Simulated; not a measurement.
# HfTa: one candidate structure, part 2 of 2

Where does HfTa go from the start given, caesium chloride type (Pm-3m, No. 221)?

DFT PBE, scalar-relativistic, plane waves, PAW.

### Step 4. Changed: f_tol 0.001, max_displacement 0.05

File input.yaml:

```yaml
crystal:
  lattice:
    - [3.4318220263, 0.0, 0.0]
    - [0.0, 3.4318220263, 0.0]
    - [0.0, 0.0, 3.4318220263]
  atoms:
    - { symbol: Hf, position: [0.0, 0.0, 0.0] }
    - { symbol: Ta, position: [0.5, 0.5, 0.5] }
basis:
  ecutwfc: 420
kpoints:
  mp_grid: { grid: [16, 16, 16] }
hamiltonian:
  xc: pbe
scf:
  occupations: { method: gaussian, width: 0.1 }
output:
  forces: true
  eigenvalues: true
  stress: true
relax:
  adjacent_minimum: "off"
  f_tol: 0.001
  max_steps: 80
  cell: { stress_tol: 0.05 }
  max_displacement: 0.05
```

Launch:

```sh
$ dft run input.yaml --threads 1 --pin off --max-ram 2560MiB --backend cpu --events-out ev --progress --plain --runs-dir out
```

What it wrote:

```text
Warning: RAYON_NUM_THREADS=1 ignored (pool sized by the plan → 1); use --threads N
Engine: dft, aarch64-unknown-linux-gnu
Pseudopotentials: kind: paw
Pseudopotential: Hf, paw, valence charge 26, recommended cutoff 420 eV (normal), Hf.paw
Pseudopotential: Ta, paw, valence charge 13, recommended cutoff 420 eV (normal), Ta.paw
Functional definition: PBE
  parameter kappa = 0.804
  parameter beta = 0.06672455060314922
  exchange = pbe_x(kappa = kappa, mu = beta*pi^2/3)
  correlation = pbe_c(beta = beta)
Crystal: 2 atoms, lattice volume = 40.418 Å³
Basis set: ecut = 420 eV, 751 PW (Γ), exchange–correlation on 48×48×48 points (8 copies of the dense FFT grid, shifted against one another)
Bands: 24, of which v1, the nominal top of the filled ones, is band 20 counted from 1 (19 counted from 0)
Symmetry: 48 space group operations
Space group: Pm-3m (ITA 221), of the structure as read, at distance tolerance 3.4e-5 Å
k-points: 165 of 4096
Non-local potential: Hf, projectors of the file, l = 0: 3, l = 1: 2, l = 2: 2, l = 3: 3
Non-local potential: Ta, projectors of the file, l = 0: 3, l = 1: 2, l = 2: 2, l = 3: 1
PAW form: soft (Blöchl's): semilocal exchange-correlation on the pseudo side does not see the compensation charge
PAW one-centre angular grid: Hf, 590 points (default); XC on 64 Gauss nodes
PAW one-centre angular grid: Ta, 590 points (default); XC on 64 Gauss nodes
Initial density: superposition of atomic densities (neutral atoms: chi_scale 0, normalization atom), corrected by the library's trained network
Initial wavefunctions: pseudopotential atomic-orbital guess
Functional: x = pbe(κ = 0.804, μ = 0.2195149727645171), c = pbe(β = 0.06672455060314922)
SCF iter   1: F=—  HF=-25653.225139 eV  |F-HF|=—  |Δ(HF+E_count)|=         —  Δρ=4.17e-3  dr2=1.48e-2  ethr=1.77e-3  ⟨swp⟩=5.1  Hψ=16047  notcnv=0
preconditioner: auto → Kerker (q_TF=auto, 2.712 Å⁻¹)  [metal: Δε(μ)=0.003 eV  Ē_g=18.495 eV  σ=0.100 eV  W_gap=0.02  n_scr=18 (ndim 8)  ℏωp=34.6 eV  f_vac=0.000  D(μ)=4.36/eV (n_scr^D=56)]
SCF iter   2: F=—  HF=-25653.223211 eV  |F-HF|=—  |Δ(HF+E_count)|=   1.93e-3  Δρ=1.45e-3  dr2=1.14e-3  ethr=3.80e-5  ⟨swp⟩=1.4  Hψ=5516  notcnv=0
SCF iter   3: F=—  HF=-25653.223168 eV  |F-HF|=—  |Δ(HF+E_count)|=   4.24e-5  Δρ=4.43e-4  dr2=5.24e-5  ethr=2.91e-6  ⟨swp⟩=2.0  Hψ=5754  notcnv=0
SCF iter   4: F=—  HF=-25653.223158 eV  |F-HF|=—  |Δ(HF+E_count)|=   1.04e-5  Δρ=2.91e-4  dr2=1.07e-5  ethr=1.34e-7  ⟨swp⟩=2.0  Hψ=6960  notcnv=0
SCF iter   5: F=—  HF=-25653.223258 eV  |F-HF|=—  |Δ(HF+E_count)|=   1.00e-4  Δρ=5.42e-5  dr2=1.15e-6  ethr=2.75e-8  ⟨swp⟩=2.0  Hψ=6953  notcnv=0
SCF iter   6: F=—  HF=-25653.223258 eV  |F-HF|=—  |Δ(HF+E_count)|=   3.11e-7  Δρ=1.38e-5  dr2=7.43e-8  ethr=2.56e-10  ⟨swp⟩=4.1  Hψ=17800  notcnv=0
SCF iter   7: F=-25653.223258 eV  HF=-25653.223258 eV  |F-HF|=3.53e-9  |Δ(HF+E_count)|=   9.95e-9  Δρ=3.87e-6  dr2=5.61e-9  ethr=1.90e-10  ⟨swp⟩=4.0  Hψ=13602  notcnv=0
SCF 1 converged in 7 iterations: F = -25653.223258 eV  dr2 = 5.61e-9
relax step   1: F+E_penalty+E_count = -25653.22325796 eV  Δ(F+E_penalty+E_count) = +0.000e0 eV  max|allowed force component| = 1.367e-29 eV/Å  Δτ_max = 0.0000 Å  P = -0.900 GPa  Ω = 40.418 Å³  (7 SCF iters, dr2 threshold 1.00e-7 eV, accepted)
Crystal: 2 atoms, lattice volume = 39.629 Å³
Initial density: handed on by an earlier stage of this run
Initial wavefunctions: those handed on with the density
iter 1 solved again at ethr=3.80e-7 eV; its pass at ethr=3.10e-3 eV (dr2=1.48e-4 eV) is discarded
SCF iter   1: F=—  HF=-25653.221140 eV  |F-HF|=—  |Δ(HF+E_count)|=         —  Δρ=6.32e-4  dr2=1.48e-4  ethr=3.80e-7  ⟨swp⟩=2.1  Hψ=22928  notcnv=0
preconditioner: auto → Kerker (q_TF=auto, 2.721 Å⁻¹)  [metal: Δε(μ)=0.006 eV  Ē_g=18.461 eV  σ=0.100 eV  W_gap=0.03  n_scr=18 (ndim 8)  ℏωp=34.9 eV  f_vac=0.000  D(μ)=4.37/eV (n_scr^D=56)]
SCF iter   2: F=—  HF=-25653.221185 eV  |F-HF|=—  |Δ(HF+E_count)|=   4.55e-5  Δρ=3.34e-4  dr2=4.78e-5  ethr=3.79e-7  ⟨swp⟩=2.5  Hψ=6670  notcnv=0
SCF iter   3: F=—  HF=-25653.221182 eV  |F-HF|=—  |Δ(HF+E_count)|=   2.97e-6  Δρ=9.67e-5  dr2=2.95e-6  ethr=1.22e-7  ⟨swp⟩=2.0  Hψ=6987  notcnv=0
SCF iter   4: F=—  HF=-25653.221178 eV  |F-HF|=—  |Δ(HF+E_count)|=   3.77e-6  Δρ=5.29e-5  dr2=1.15e-6  ethr=7.56e-9  ⟨swp⟩=2.0  Hψ=6997  notcnv=0
SCF iter   5: F=-25653.221178 eV  HF=-25653.221178 eV  |F-HF|=1.67e-8  |Δ(HF+E_count)|=   4.38e-7  Δρ=1.09e-5  dr2=4.68e-8  ethr=5.13e-10  ⟨swp⟩=2.9  Hψ=15649  notcnv=0
SCF 2 converged in 5 iterations: F = -25653.221178 eV  dr2 = 4.68e-8
relax step   2: F+E_penalty+E_count = -25653.22117790 eV  Δ(F+E_penalty+E_count) = +2.080e-3 eV  max|allowed force component| = 1.841e-30 eV/Å  Δτ_max = 0.0000 Å  P = +1.877 GPa  Ω = 39.629 Å³  energy of the carried Pulay correction = +2.315e-4 eV  (5 SCF iters, dr2 threshold 2.00e-7 eV, rejected (line search))
Crystal: 2 atoms, lattice volume = 40.159 Å³
iter 1 solved again at ethr=2.85e-7 eV; its pass at ethr=3.10e-3 eV (dr2=1.11e-4 eV) is discarded
SCF iter   1: F=—  HF=-25653.224013 eV  |F-HF|=—  |Δ(HF+E_count)|=         —  Δρ=4.30e-4  dr2=6.81e-5  ethr=2.85e-7  ⟨swp⟩=2.9  Hψ=21866  notcnv=0
preconditioner: auto → Kerker (q_TF=auto, 2.715 Å⁻¹)  [metal: Δε(μ)=0.009 eV  Ē_g=18.452 eV  σ=0.100 eV  W_gap=0.05  n_scr=18 (ndim 8)  ℏωp=34.7 eV  f_vac=0.000  D(μ)=4.38/eV (n_scr^D=56)]
SCF iter   2: F=—  HF=-25653.224078 eV  |F-HF|=—  |Δ(HF+E_count)|=   6.44e-5  Δρ=2.25e-4  dr2=2.22e-5  ethr=1.75e-7  ⟨swp⟩=2.5  Hψ=6682  notcnv=0
SCF iter   3: F=—  HF=-25653.224076 eV  |F-HF|=—  |Δ(HF+E_count)|=   1.48e-6  Δρ=6.87e-5  dr2=1.49e-6  ethr=5.69e-8  ⟨swp⟩=2.0  Hψ=6985  notcnv=0
SCF iter   4: F=—  HF=-25653.224076 eV  |F-HF|=—  |Δ(HF+E_count)|=   5.68e-8  Δρ=3.71e-5  dr2=5.62e-7  ethr=3.82e-9  ⟨swp⟩=2.0  Hψ=7006  notcnv=0
SCF iter   5: F=—  HF=-25653.224076 eV  |F-HF|=—  |Δ(HF+E_count)|=   2.15e-7  Δρ=7.90e-6  dr2=2.56e-8  ethr=1.44e-9  ⟨swp⟩=2.0  Hψ=7014  notcnv=0
SCF iter   6: F=—  HF=-25653.224076 eV  |F-HF|=—  |Δ(HF+E_count)|=   1.72e-8  Δρ=2.98e-6  dr2=2.12e-9  ethr=6.57e-11  ⟨swp⟩=2.0  Hψ=7021  notcnv=0
SCF iter   7: F=—  HF=-25653.224076 eV  |F-HF|=—  |Δ(HF+E_count)|=   1.87e-9  Δρ=4.72e-7  dr2=7.60e-11  ethr=5.45e-12  ⟨swp⟩=2.0  Hψ=6906  notcnv=0
SCF iter   8: F=-25653.224076 eV  HF=-25653.224076 eV  |F-HF|=0.00e0  |Δ(HF+E_count)|=  3.64e-11  Δρ=1.06e-7  dr2=2.99e-12  ethr=1.00e-12  ⟨swp⟩=5.2  Hψ=17586  notcnv=0
SCF 3 converged in 8 iterations: F = -25653.224076 eV  dr2 = 2.99e-12
relax step   3: F+E_penalty+E_count = -25653.22407611 eV  Δ(F+E_penalty+E_count) = -8.181e-4 eV  max|allowed force component| = 7.100e-30 eV/Å  Δτ_max = 0.0000 Å  P = -0.014 GPa  Ω = 40.159 Å³  energy of the carried Pulay correction = +7.553e-5 eV  (8 SCF iters, accepted)
Initial wavefunctions: pseudopotential atomic-orbital guess (no wavefunctions were taken with the density)
iter 1 solved again at ethr=9.68e-9 eV; its pass at ethr=3.10e-3 eV (dr2=3.77e-6 eV) is discarded
SCF iter   1: F=—  HF=-25653.223934 eV  |F-HF|=—  |Δ(HF+E_count)|=         —  Δρ=9.11e-6  dr2=4.24e-9  ethr=9.68e-9  ⟨swp⟩=3.8  Hψ=26833  notcnv=0
preconditioner: auto → Kerker (q_TF=auto, 2.715 Å⁻¹)  [metal: Δε(μ)=0.008 eV  Ē_g=18.450 eV  σ=0.100 eV  W_gap=0.04  n_scr=18 (ndim 8)  ℏωp=34.7 eV  f_vac=0.000  D(μ)=4.38/eV (n_scr^D=56)]
SCF iter   2: F=—  HF=-25653.224006 eV  |F-HF|=—  |Δ(HF+E_count)|=   7.25e-5  Δρ=5.57e-6  dr2=4.47e-9  ethr=1.09e-11  ⟨swp⟩=2.7  Hψ=7900  notcnv=0
SCF iter   3: F=—  HF=-25653.224006 eV  |F-HF|=—  |Δ(HF+E_count)|=  3.82e-10  Δρ=3.26e-6  dr2=9.25e-10  ethr=1.09e-11  ⟨swp⟩=2.0  Hψ=6208  notcnv=0
SCF iter   4: F=—  HF=-25653.224006 eV  |F-HF|=—  |Δ(HF+E_count)|=  4.40e-10  Δρ=6.11e-7  dr2=5.56e-11  ethr=2.37e-12  ⟨swp⟩=3.0  Hψ=7246  notcnv=0
SCF iter   5: F=-25653.224006 eV  HF=-25653.224006 eV  |F-HF|=3.64e-12  |Δ(HF+E_count)|=  3.27e-11  Δρ=1.08e-7  dr2=1.45e-12  ethr=1.00e-12  ⟨swp⟩=5.2  Hψ=17482  notcnv=0
SCF 4 converged in 5 iterations: F = -25653.224006 eV  dr2 = 1.45e-12
relax step   4: F+E_penalty+E_count = -25653.22400607 eV  Δ(F+E_penalty+E_count) = +7.004e-5 eV  max|allowed force component| = 2.419e-29 eV/Å  Δτ_max = 0.0000 Å  P = -0.015 GPa  Ω = 40.159 Å³  stress off target by 1.49e-2 GPa  SCF on the basis re-selected at this cell (its energy is not comparable with the rows above)  (5 SCF iters)
basis re-selected at this cell: Δ(F+E_penalty+E_count) = +7.004e-5 eV, ΔP = -0.001 GPa vs the last step (what re-selecting the basis moved, of the pressure what is left beyond the Pulay correction that the steps carried, after the strain that the cell walked since its last selection, with what the two solves' SCF thresholds leave and, on support functions, any second-order correction that the steps lacked; it is no measure of the basis error at this ecutwfc). This SCF's stress stands 1.49e-2 GPa from its target on what of the cell is left free (relax.cell.stress_tol is 5.00e-2 GPa) and its largest allowed force component is 2.42e-29 eV/Å (relax.f_tol is 1.00e-3 eV/Å): within both
SCF converged after 5 iterations
Free energy (F): -25653.224006 eV
Harris-Foulkes:  -25653.224006 eV  (|F-HF|=3.64e-12)
Internal energy: -25653.202081 eV  (E = F + TS)
E sigma→0 (E₀):  -25653.213044 eV
Entropy (-TS):   -0.021925 eV (-10.962 meV/atom)
Fermi energy:    19.204382 eV
--- Per-component energies (eV) ---
  E_band       = -60.223941
  E_kinetic    = 790.832414
  E_local      = -5922.145066  (includes V_loc(G=0)·N_el)
  E_nonlocal   = -1229.469744
  E_hartree    = 2731.233046
  E_xc         = -518.558155
  E_vxc        = -470.276715  (∫ρ·V_xc dr)
  E_paw        = -15324.636821  (= ΣΔE_a)
  E_vpaw       = 1308.368928  (= ΣTr[D̂ρ^β])
  E_aug_tail   = 0.000156  (compensation charges beyond the density's cutoff)
  E_ewald      = -6180.457911
  E_smearing   = -0.021925  (= −TS)
  E_closure    = -0.000000  (closes the sum)
  Σ components = -25653.224006   (vs F -25653.224006, Δ=0.00e0)
--- Forces (eV/Å), atoms counted from 1 ---
  atom   1  Hf     0.00000000    -0.00000000     0.00000000
  atom   2  Ta    -0.00000000     0.00000000    -0.00000000
  max |Σ_I F_I| component: 4.42e-29 eV/Å
--- Stress (GPa, compression-positive) ---
       -0.014906       0.000000       0.000000
        0.000000      -0.014906      -0.000000
        0.000000       0.000000      -0.014906
  P = ⅓ Tr σ = -0.0149 GPa (-0.149 kbar)
--- Band table (eV; the first three rows and the last of 165) ---
  k-point 0: bands = ["-48.1110", "-41.8163", "-14.5933", "-14.5933", "-14.5933", "-10.4133", "-10.4133", "-10.4133", "8.2066", "8.2066", "8.2066", "8.2173", "8.2173", "8.2173", "8.2173", "11.8081", "16.0778", "16.0778", "20.3029", "20.3029", "20.3029", "23.4332", "23.4332", "26.1610"]
  k-point 1: bands = ["-48.1108", "-41.8161", "-14.5979", "-14.5920", "-14.5920", "-10.4233", "-10.4140", "-10.4140", "8.2060", "8.2069", "8.2069", "8.2163", "8.2169", "8.2174", "8.2174", "11.8879", "16.1214", "16.1355", "20.2875", "20.2875", "20.3397", "23.2912", "23.4789", "25.4791"]
  k-point 2: bands = ["-48.1102", "-41.8154", "-14.6111", "-14.5885", "-14.5885", "-10.4518", "-10.4161", "-10.4161", "8.2044", "8.2077", "8.2077", "8.2132", "8.2159", "8.2179", "8.2179", "12.1239", "16.2515", "16.2962", "20.2478", "20.2478", "20.4490", "22.8971", "23.6085", "24.5533"]
  k-point 164: bands = ["-48.0969", "-41.7953", "-14.6873", "-14.6873", "-14.6873", "-10.6247", "-10.6247", "-10.6247", "8.1997", "8.2057", "8.2057", "8.2057", "8.2239", "8.2239", "8.2239", "18.1645", "18.1645", "18.1645", "18.4832", "18.4832", "18.4832", "23.5622", "23.5622", "25.0189"]
--- Relaxed structure (3 steps of the walk, 2 accepted, 1 SCFs on fresh bases) ---
  F+E_penalty+E_count = -25653.22400607 eV   max|allowed force component| = 2.419e-29 eV/Å   (the final SCF, on the basis selected at the relaxed cell)
  cell:  # Å, volume = 40.1587 Å³
    - [3.424467869772599, 6.419766481290786e-35, -3.209883240645393e-35]
    - [-6.419766481290786e-35, 3.424467869772599, 0.0]
    - [0.0, 0.0, 3.424467869772599]
  atoms:
    - { symbol: Hf, position: [-3.402707690904597e-47, 2.924201921871138e-48, 3.19003846022306e-48] }
    - { symbol: Ta, position: [0.49999999999999994, 0.49999999999999994, 0.49999999999999994] }
```

Wall time 39 s (1 thread of Arm Neoverse V1, shared host); peak memory 0.43 GiB.

```
    run     ending  energy change  pressure (GPa)  gap (eV)  force (eV/Å)  cycles  time
 step 3  converged              0             0.0      0.00          0.00       -  41 s
variant  converged   0.0 meV/atom             0.0      0.00          0.00       -  39 s
```

Energy and cycle count are those of the reference, so the change (convergence setting and walk settings) left the result and the number of cycles as they were.

### Step 5. Results

The summary covers parts 1 to 2. Changes of volume or cell count from the first structure of part 1.

Formation energies count from the elements, computed with the same settings in runs not shown here.

```
                          quantity                                                                      value
                              cell  a = 3.424 Å, b = 3.424 Å, c = 3.424 Å, α = 90.00°, β = 90.00°, γ = 90.00°
                       space group                                                            Pm-3m (No. 221)
                            volume                                                              20.08 Å³/atom
                   gap on the mesh                                                               none (metal)
formation energy from the elements                                                             +0.199 eV/atom
```

In words: The space group stayed Pm-3m, and from the first guess the volume went from 20.21 to 20.08 Å³/atom. The formation energy of +0.20 eV/atom is positive, so the elements lie lower than this structure; another structure of the compound can lie lower. The runs treat Hf, Ta without spin-orbit coupling.
